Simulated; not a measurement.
# Al2InN3: the cost of one run

Program: an electronic-structure code. Level of theory: DFT PBE, scalar-relativistic, plane waves, PAW. These are calculated values, not measurements.

### Step 1. The system as given

The structure is tetragonal, space group I-4m2 (No. 119). The conventional cell has a = 3.456 Å, b = 3.456 Å, c = 14.665 Å, α = 90.00°, β = 90.00°, γ = 90.00°. Al (site symmetry 2mm) is surrounded by 4 N at 2.12 Å. In (site symmetry -4m2) has 4 N at 2.12 Å as nearest neighbours. N (site symmetry 2mm) has 2 In at 2.12 Å and 2 Al at 2.12 Å as nearest neighbours. N (site symmetry -4m2) has 4 Al at 2.12 Å as nearest neighbours.

As a file:

```
CELL_PARAMETERS angstrom
-1.72825 1.72825 7.33233
1.72825 -1.72825 7.33233
1.72825 1.72825 -7.33233
ATOMIC_POSITIONS crystal
Al 0.83333 0.83333 0.00000
Al 0.16667 0.16667 0.00000
In 0.50000 0.50000 0.00000
N 0.08333 0.58333 0.50000
N 0.41667 0.91667 0.50000
N 0.75000 0.25000 0.50000
```

The start is an ordering of an alloy on its end members' structure types: elements ordered on the sites of the InN type, Al/In on In (I-4m2, No. 119).

### Step 2. The guess as it stands, on a coarse mesh

Input file input.yaml:

```yaml
crystal:
  lattice:
    - [-1.72824633, 1.72824633, 7.33232819]
    - [1.72824633, -1.72824633, 7.33232819]
    - [1.72824633, 1.72824633, -7.33232819]
  atoms:
    - { symbol: Al, position: [0.83333333, 0.83333333, 0.0] }
    - { symbol: Al, position: [0.16666667, 0.16666667, 0.0] }
    - { symbol: In, position: [0.5, 0.5, 0.0] }
    - { symbol: "N", position: [0.08333333, 0.58333333, 0.5] }
    - { symbol: "N", position: [0.41666667, 0.91666667, 0.5] }
    - { symbol: "N", position: [0.75, 0.25, 0.5] }
basis:
  ecutwfc: 420
kpoints:
  mp_grid: { grid: [8, 8, 8] }
hamiltonian:
  xc: pbe
scf:
  occupations: { method: gaussian, width: 0.1 }
  lower_state_search: "off"
output:
  forces: true
  stress: true
  eigenvalues: true
```

The run is started by

```bash
$ dft run input.yaml --threads 1 --pin off --max-ram 2560MiB --backend cpu --events-out ev --progress --plain --runs-dir out
```

Q: Estimate wall time and peak memory on 1 thread of Intel Xeon at 2.50GHz (Skylake/Cascade Lake), shared host.

About 21 s, with a peak of 0.4 GiB.
